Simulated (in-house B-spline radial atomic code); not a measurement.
# Pm⁺ in a hard spherical wall

Aim: energy and levels of Pm⁺ squeezed by an impenetrable sphere of shrinking radius. More than one configuration is followed.

Method: non-relativistic PBE, spin-polarised, spherical fractional occupations, point nucleus, basis-set limit. Code: in-house B-spline radial atomic code version 1.

**1. Starting point**

```
element       : promethium (Z = 61)
charge        : +1
electrons     : 60
configuration : [Xe] 4f5 6s1
Hamiltonian   : non-relativistic
nucleus       : point
```

The outer shells:

[Xe] 4f5 6s1
```
[Xe] core
4f [↑ ][↑ ][↑ ][↑ ][↑ ][  ][  ]
6s [↑ ]
```

Where spins are not typed, each open shell is filled with up spins first.

Settings of the run:

```ini
Z = 61
electrons = 60.0
configuration = [Xe] 4f5 6s1
hamiltonian = nr
method = pbe,pbe
spin_polarised = True
```

From the earlier run of the reference: total energy -9657.646815 hartree. Levels, eight at most:

```tsv
orbital	occupation	energy (eV)	<r> (bohr)
4d up	5	-132.35	0.6879
4d down	5	-128.35	0.6884
5s up	1	-43.870	1.520
5s down	1	-41.795	1.541
5p up	3	-28.610	1.717
5p down	3	-26.925	1.746
4f up	5	-12.292	0.9671
6s up	1	-8.210	4.123
```

**2. Wall at 4.84 bohr, configuration [Xe] 4f5 6s1**

Settings: those of step 1 with these lines changed.

```diff
@@ -6 +6,2 @@
 spin_polarised = True
+wall_radius = 4.84
```

From the run's result record (rounded, not every field):

```text
{
  "status": "converged",
  "iterations": 10,
  "energy [hartree]": {"total": -9657.44691964, "kinetic": 9655.53068258, "nuclear": -22892.4742885, "coulomb": 3800.1288427, "xc": -220.632156402},
  "orbitals [hartree, bohr; first row names the columns]": [
    ["name", "occ", "eps", "<r>"],
    ["1s up", 1.0, -1564.5152, 0.024881],
    ["1s down", 1.0, -1564.5144, 0.024881],
    ["2s up", 1.0, -246.25039, 0.10622],
    ["2s down", 1.0, -246.24858, 0.10622],
    ["2p up", 3.0, -233.6284, 0.090172],
    ["2p down", 3.0, -233.62722, 0.090171],
    ["3s up", 1.0, -53.610315, 0.27607],
    ["3s down", 1.0, -53.542449, 0.27587],
    ["3p up", 3.0, -48.06908, 0.26585],
    ["3p down", 3.0, -48.00696, 0.26563],
    ["3d up", 5.0, -37.745927, 0.23714],
    ["3d down", 5.0, -37.700713, 0.23689],
    ["4s up", 1.0, -10.629144, 0.62612],
    ["4s down", 1.0, -10.482384, 0.62599],
    ["4p up", 3.0, -8.5140024, 0.6432],
    ["4p down", 3.0, -8.3669937, 0.64311],
    ["4d up", 5.0, -4.7761348, 0.688],
    ["4d down", 5.0, -4.6288754, 0.68842],
    ["5s up", 1.0, -1.5331061, 1.5254],
    ["5s down", 1.0, -1.453862, 1.5449],
    ["5p up", 3.0, -0.97568355, 1.7223],
    ["5p down", 3.0, -0.90972492, 1.7455],
    ["4f up", 5.0, -0.36675896, 0.96772],
    ["6s up", 1.0, -0.077110795, 2.9342]
  ],
  "sum_r [bohr^k]": {"-1": 375.2865, "1": 38.55941, "2": 51.83569},
  "pressure [GPa]": 22.78029,
  "energy_minus_base [hartree]": 0.199895627
}
```

Run time: 0.16 s. Hardware: 1 thread, shared host.

energy_minus_base is the energy less that of the reference run. pressure is −dE/dV on the wall, from the slope of the orbitals there.

**3. Wall at 2.75 bohr, configuration [Xe] 4f5 6s1**

Settings: those of step 2 with these lines changed.

```diff
@@ -6,2 +6,2 @@
 spin_polarised = True
-wall_radius = 4.84
+wall_radius = 2.75
```

Main fields:

```text
{
  "status": "converged",
  "iterations": 9,
  "energy [hartree]": {"total": -9653.63153623, "kinetic": 9670.87403552, "nuclear": -22944.7498609, "coulomb": 3842.07939836, "xc": -221.835109178},
  "orbitals [hartree, bohr; first row names the columns]": [
    ["name", "occ", "eps", "<r>"],
    ["1s up", 1.0, -1563.682, 0.024881],
    ["1s down", 1.0, -1563.6783, 0.024881],
    ["2s up", 1.0, -245.45433, 0.10622],
    ["2s down", 1.0, -245.4506, 0.10622],
    ["2p up", 3.0, -232.82744, 0.090176],
    ["2p down", 3.0, -232.82428, 0.090175],
    ["3s up", 1.0, -52.84359, 0.27612],
    ["3s down", 1.0, -52.774898, 0.27592],
    ["3p up", 3.0, -47.300718, 0.26591],
    ["3p down", 3.0, -47.237598, 0.26569],
    ["3d up", 5.0, -36.974205, 0.23721],
    ["3d down", 5.0, -36.927756, 0.23696],
    ["4s up", 1.0, -9.9126773, 0.62749],
    ["4s down", 1.0, -9.7625585, 0.62724],
    ["4p up", 3.0, -7.8011202, 0.64522],
    ["4p down", 3.0, -7.6503709, 0.64497],
    ["4d up", 5.0, -4.0743811, 0.69305],
    ["4d down", 5.0, -3.9226509, 0.69327],
    ["5s up", 1.0, -0.96595852, 1.4398],
    ["5s down", 1.0, -0.872375, 1.4486],
    ["5p up", 3.0, -0.35125392, 1.5148],
    ["5p down", 3.0, -0.26537539, 1.5223],
    ["4f up", 5.0, 0.2980138, 0.93361],
    ["6s up", 1.0, 2.2943447, 1.6879]
  ],
  "sum_r [bohr^k]": {"-1": 376.1434, "1": 35.73349, "2": 38.99584},
  "pressure [GPa]": 2289.093,
  "energy_minus_base [hartree]": 4.01527904
}
```

Wall time 0.14 s (1 thread, shared host).

**4. Wall at 4.84 bohr, configuration [Kr] 4d9 4f6 5s2 5p6 6s1**

Settings of the run:

```ini
Z = 61
electrons = 60.0
configuration = [Kr] 4d9 4f6 5s2 5p6 6s1
hamiltonian = nr
method = pbe,pbe
spin_polarised = True
wall_radius = 4.84
```

Main fields:

```text
{
  "status": "converged",
  "iterations": 10,
  "energy [hartree]": {"total": -9653.20967227, "kinetic": 9651.29052248, "nuclear": -22878.5916275, "coulomb": 3794.64855428, "xc": -220.557121556},
  "orbitals [hartree, bohr; first row names the columns]": [
    ["name", "occ", "eps", "<r>"],
    ["1s up", 1.0, -1564.7472, 0.024881],
    ["1s down", 1.0, -1564.7461, 0.024881],
    ["2s up", 1.0, -246.46608, 0.10621],
    ["2s down", 1.0, -246.44377, 0.1062],
    ["2p up", 3.0, -233.85196, 0.090163],
    ["2p down", 3.0, -233.83543, 0.090159],
    ["3s up", 1.0, -53.72194, 0.27602],
    ["3s down", 1.0, -53.62868, 0.27574],
    ["3p up", 3.0, -48.184895, 0.26578],
    ["3p down", 3.0, -48.097824, 0.26548],
    ["3d up", 5.0, -37.878149, 0.237],
    ["3d down", 5.0, -37.806369, 0.23669],
    ["4s up", 1.0, -10.723826, 0.62527],
    ["4s down", 1.0, -10.494703, 0.62543],
    ["4p up", 3.0, -8.6070996, 0.64204],
    ["4p down", 3.0, -8.3786262, 0.6424],
    ["4d up", 5.0, -4.8649685, 0.68556],
    ["4d down", 4.0, -4.6389024, 0.68721],
    ["4f up", 6.0, -0.42756982, 0.93924],
    ["5s up", 1.0, -1.5493101, 1.5169],
    ["5s down", 1.0, -1.4509426, 1.5451],
    ["5p up", 3.0, -0.98669673, 1.7115],
    ["5p down", 3.0, -0.90732872, 1.7457],
    ["6s up", 1.0, -0.080130629, 2.9326]
  ],
  "sum_r [bohr^k]": {"-1": 375.0589, "1": 38.59934, "2": 51.82156},
  "pressure [GPa]": 22.44318,
  "energy_minus_base [hartree]": 4.437143
}
```

Wall time 0.16 s (1 thread, shared host).

**5. Wall at 2.75 bohr, configuration [Kr] 4d9 4f6 5s2 5p6 6s1**

Settings: those of step 4 with these lines changed.

```diff
@@ -6,2 +6,2 @@
 spin_polarised = True
-wall_radius = 4.84
+wall_radius = 2.75
```

Main fields:

```text
{
  "status": "converged",
  "iterations": 9,
  "energy [hartree]": {"total": -9649.43388604, "kinetic": 9666.55962979, "nuclear": -22930.0004484, "coulomb": 3835.75415704, "xc": -221.747224426},
  "orbitals [hartree, bohr; first row names the columns]": [
    ["name", "occ", "eps", "<r>"],
    ["1s up", 1.0, -1563.9282, 0.024881],
    ["1s down", 1.0, -1563.9242, 0.024881],
    ["2s up", 1.0, -245.68517, 0.10621],
    ["2s down", 1.0, -245.66119, 0.10621],
    ["2p up", 3.0, -233.06588, 0.090167],
    ["2p down", 3.0, -233.04758, 0.090163],
    ["3s up", 1.0, -52.972262, 0.27607],
    ["3s down", 1.0, -52.879019, 0.27579],
    ["3p up", 3.0, -47.433534, 0.26583],
    ["3p down", 3.0, -47.346261, 0.26554],
    ["3d up", 5.0, -37.123249, 0.23707],
    ["3d down", 5.0, -37.050911, 0.23676],
    ["4s up", 1.0, -10.021036, 0.62654],
    ["4s down", 1.0, -9.7901943, 0.62658],
    ["4p up", 3.0, -7.907586, 0.64391],
    ["4p down", 3.0, -7.6770443, 0.64413],
    ["4d up", 5.0, -4.1756501, 0.6902],
    ["4d down", 4.0, -3.9470218, 0.69177],
    ["4f up", 6.0, 0.2265599, 0.91592],
    ["5s up", 1.0, -0.98953285, 1.4345],
    ["5s down", 1.0, -0.87663952, 1.4478],
    ["5p up", 3.0, -0.37130793, 1.5098],
    ["5p down", 3.0, -0.2695495, 1.5214],
    ["6s up", 1.0, 2.2716751, 1.6893]
  ],
  "sum_r [bohr^k]": {"-1": 375.9016, "1": 35.81422, "2": 39.15102},
  "pressure [GPa]": 2274.282,
  "energy_minus_base [hartree]": 8.21292923
}
```

It took 0.14 s on 1 thread, shared host.

**6. Wall at 4.84 bohr, configuration [Kr] 4d10 4f5 5s2 5p5 6s1 6f1**

Settings of the run:

```ini
Z = 61
electrons = 60.0
configuration = [Kr] 4d10 4f5 5s2 5p5 6s1 6f1
hamiltonian = nr
method = pbe,pbe
spin_polarised = True
wall_radius = 4.84
```

Main fields:

```text
{
  "status": "converged",
  "iterations": 11,
  "energy [hartree]": {"total": -9655.10553334, "kinetic": 9656.33654356, "nuclear": -22885.2991811, "coulomb": 3794.44174921, "xc": -220.584645044},
  "orbitals [hartree, bohr; first row names the columns]": [
    ["name", "occ", "eps", "<r>"],
    ["1s up", 1.0, -1564.632, 0.024881],
    ["1s down", 1.0, -1564.6292, 0.024881],
    ["2s up", 1.0, -246.35181, 0.10622],
    ["2s down", 1.0, -246.34887, 0.10621],
    ["2p up", 3.0, -233.7328, 0.09017],
    ["2p down", 3.0, -233.72976, 0.090169],
    ["3s up", 1.0, -53.699934, 0.27607],
    ["3s down", 1.0, -53.626814, 0.27586],
    ["3p up", 3.0, -48.159234, 0.26585],
    ["3p down", 3.0, -48.091871, 0.26562],
    ["3d up", 5.0, -37.836738, 0.23714],
    ["3d down", 5.0, -37.78725, 0.23687],
    ["4s up", 1.0, -10.731216, 0.62641],
    ["4s down", 1.0, -10.575653, 0.6263],
    ["4p up", 3.0, -8.6169267, 0.64357],
    ["4p down", 3.0, -8.4610355, 0.64344],
    ["4d up", 5.0, -4.8807528, 0.68868],
    ["4d down", 5.0, -4.7238638, 0.68867],
    ["4f up", 5.0, -0.47313455, 0.96077],
    ["5s up", 1.0, -1.6436397, 1.5149],
    ["5s down", 1.0, -1.5201712, 1.5312],
    ["5p up", 3.0, -1.0788902, 1.698],
    ["5p down", 2.0, -0.96673975, 1.7244],
    ["6s up", 1.0, -0.12312244, 2.9371],
    ["6f up", 1.0, 1.3582596, 2.6706]
  ],
  "sum_r [bohr^k]": {"-1": 375.1688, "1": 39.32063, "2": 56.28218},
  "pressure [GPa]": 87.0948,
  "energy_minus_base [hartree]": 2.54128193
}
```

Run time: 0.18 s. Hardware: 1 thread, shared host.

**7. Wall at 2.75 bohr, configuration [Kr] 4d10 4f5 5s2 5p5 6s1 6f1**

Settings: those of step 6 with these lines changed.

```diff
@@ -6,2 +6,2 @@
 spin_polarised = True
-wall_radius = 4.84
+wall_radius = 2.75
```

Main fields:

```text
{
  "status": "converged",
  "iterations": 9,
  "energy [hartree]": {"total": -9647.76106857, "kinetic": 9675.75134235, "nuclear": -22945.239021, "coulomb": 3843.68173583, "xc": -221.955125761},
  "orbitals [hartree, bohr; first row names the columns]": [
    ["name", "occ", "eps", "<r>"],
    ["1s up", 1.0, -1563.6708, 0.024881],
    ["1s down", 1.0, -1563.6645, 0.024881],
    ["2s up", 1.0, -245.41495, 0.10622],
    ["2s down", 1.0, -245.40962, 0.10622],
    ["2p up", 3.0, -232.7934, 0.090172],
    ["2p down", 3.0, -232.78782, 0.090171],
    ["3s up", 1.0, -52.789894, 0.27615],
    ["3s down", 1.0, -52.709202, 0.27593],
    ["3p up", 3.0, -47.24715, 0.26594],
    ["3p down", 3.0, -47.172488, 0.2657],
    ["3d up", 5.0, -36.919703, 0.23723],
    ["3d down", 5.0, -36.864222, 0.23696],
    ["4s up", 1.0, -9.8962677, 0.62814],
    ["4s down", 1.0, -9.7358317, 0.62791],
    ["4p up", 3.0, -7.7865835, 0.64612],
    ["4p down", 3.0, -7.6251964, 0.64575],
    ["4d up", 5.0, -4.0644689, 0.69502],
    ["4d down", 5.0, -3.8999437, 0.69437],
    ["4f up", 5.0, 0.29201691, 0.94515],
    ["5s up", 1.0, -1.0018358, 1.4402],
    ["5s down", 1.0, -0.85097057, 1.4485],
    ["5p up", 3.0, -0.38686525, 1.515],
    ["5p down", 2.0, -0.2434156, 1.5227],
    ["6s up", 1.0, 2.2561599, 1.6923],
    ["6f up", 1.0, 5.5947866, 1.5087]
  ],
  "sum_r [bohr^k]": {"-1": 376.1515, "1": 35.80552, "2": 39.42901},
  "pressure [GPa]": 3505.041,
  "energy_minus_base [hartree]": 9.8857467
}
```

Run time: 0.14 s. Hardware: 1 thread, shared host.

**8. Results**

| configuration | radius (bohr) | energy above the free system (eV) | pressure (GPa) | highest level (eV) |
| --- | --- | --- | --- | --- |
| [Xe] 4f5 6s1 | 4.84 | 5.439 | 22.8 | -2.098 (6s up) |
| [Xe] 4f5 6s1 | 2.75 | 109.26 | 2289 | 62.432 (6s up) |
| [Kr] 4d9 4f6 5s2 5p6 6s1 | 4.84 | 120.74 | 22.4 | -2.180 (6s up) |
| [Kr] 4d9 4f6 5s2 5p6 6s1 | 2.75 | 223.49 | 2274 | 61.815 (6s up) |
| [Kr] 4d10 4f5 5s2 5p5 6s1 6f1 | 4.84 | 69.152 | 87.1 | 36.960 (6f up) |
| [Kr] 4d10 4f5 5s2 5p5 6s1 6f1 | 2.75 | 269.00 | 3505 | 152.24 (6f up) |

For [Xe] 4f5 6s1 the energy above the free reference is 5.439 eV at 4.84 bohr and 109.26 eV at 2.75 bohr, where the electrons press on it with 2289 GPa. Its highest level passes zero between 4.84 and 2.75 bohr; in smaller spheres the level is positive, pushed up by confinement, and the wall keeps the electron in. Of [Xe] 4f5 6s1 and [Kr] 4d9 4f6 5s2 5p6 6s1, the first stays lower at every radius that both share. At 2.75 bohr the lowest of all 3 is [Xe] 4f5 6s1. A hard wall is a crude model of an atom's surroundings.
